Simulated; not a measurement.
# ZrSiH3+ (septet): inputs that go wrong

2 inputs are run for ZrSiH3+ (septet) as typed; the log has to tell whether the result can be used and what must change.

Computed with an electronic-structure code, Gaussian basis. Level: the settings change from run to run.

27 further runs of the same task are left out: 9 that didn't finish, 18 set aside as unsound or not needed. Runs told in other sessions of the task aren't counted.

## 1. What is computed

The geometry is a PBE0/def2-TZVP stationary point (not a proven minimum) of the parent state, kept for this charge and spin. No spin-orbit coupling is included. Elements past krypton take def2 core potentials.

5 atoms, charge 1, spin multiplicity 7.

Atoms are counted from 1 here; the program's logs count them from 0.

Bond lengths: Zr1–Si2 2.786 Å, Si2–H3 1.492 Å, Si2–H4 1.492 Å, Si2–H5 1.492 Å. Angles: Zr1–Si2–H3 106.6°, Zr1–Si2–H4 109.0°, Zr1–Si2–H5 109.0°, H3–Si2–H4 110.8°, H3–Si2–H5 110.8°, H4–Si2–H5 110.7°.

## 2. Attempt 1

in.yaml reads:

```yaml
crystal:
  periodic: [false, false, false]
  atoms:
    - {symbol: Zr, position_ang: [0.000000, 0.000275, 0.719937]}
    - {symbol: Si, position_ang: [0.000000, 0.000386, -2.065923]}
    - {symbol: H, position_ang: [0.000029, -1.430191, -2.491203]}
    - {symbol: H, position_ang: [1.227362, 0.697273, -2.550771]}
    - {symbol: H, position_ang: [-1.227389, 0.697224, -2.550771]}
basis:
  gaussian: {orbitals: def2-SVP}
total_charge: 1
magnetization: {spin_polarized: false, initial_magnetization: 6}
correlation: {method: fic_mrcisd_q, electrons: outside_noble_gas, active_space: {window: {electrons: 8, orbitals: 8}, states: [{multiplicity: 7, weights: []}]}}
```

On the command line:

```bash
$ dft run in.yaml --threads 1 --pin off --events-out ev --progress --plain --max-ram 2393MiB
```

The log of the run:

```text
Error: set 0 has no weights, but each of its states needs one positive weight
```

It took 0.03 s on 1 thread of Arm Neoverse V2, shared host.

Diagnosis: The run was refused. The list of states asked for (weights, spin or count) can't be met. Cure: mend what the message names.

## 3. Attempt 2

in.yaml reads:

```yaml
crystal:
  periodic: [false, false, false]
  atoms:
    - {symbol: Zr, position_ang: [0.000000, 0.000275, 0.719937]}
    - {symbol: Si, position_ang: [0.000000, 0.000386, -2.065923]}
    - {symbol: H, position_ang: [0.000029, -1.430191, -2.491203]}
    - {symbol: H, position_ang: [1.227362, 0.697273, -2.550771]}
    - {symbol: H, position_ang: [-1.227389, 0.697224, -2.550771]}
basis:
  gaussian: {orbitals: def2-SVP}
total_charge: 1
magnetization: {spin_polarized: true, initial_magnetization: 6}
correlation: {method: ccsd_t, electrons: outside_noble_gas}
accuracy: high
nroots: 3
output: {forces: true}
```

Launched as before.

The log of the run:

```text
Error: YAML parse error: error: line 15 column 1: unknown field `nroots`, expected one of crystal, accuracy, basis, kpoints, hamiltonian, magnetization, projection, total_charge, correlation, batch, efield, external_charges, scf, relax, neb, saddle, md, ramp, phonons, dielectric, real_time, elastic, magnetic_configurations, gw, evaluate, workflow, output, checkpoint, execution
  --> <input>:15:1
   |
13 | correlation: {method: ccsd_t, electrons: outside_noble_gas}
14 | accuracy: high
15 | nroots: 3
   | ^ unknown field `nroots`, expected one of crystal, accuracy, basis, kpoints, hamiltonian, magnetization, projection, total_charge, correlation, batch, efield, external_charges, scf, relax, neb, saddle, md, ramp, phonons, dielectric, real_time, elastic, magnetic_configurations, gw, evaluate, workflow, output, checkpoint, execution
16 | output: {forces: true}
   |
```

Run time: 0.03 s. Hardware: 1 thread of Arm Neoverse V2, shared host.

What is wrong: The run was refused. The input holds a key that the program doesn't read here. Cure: remove it or spell it as the reference does.

## 4. How the runs ended

```tsv
attempt	level	ended	cause	time
1	MRCISD+Q(8,8)/def2-SVP	refused	the list of states asked for (weights, spin or count) can't be met	0.03 s
2	CCSD(T) on UHF/def2-SVP	refused	the input holds a key that the program doesn't read here	0.03 s
```

2 refused.
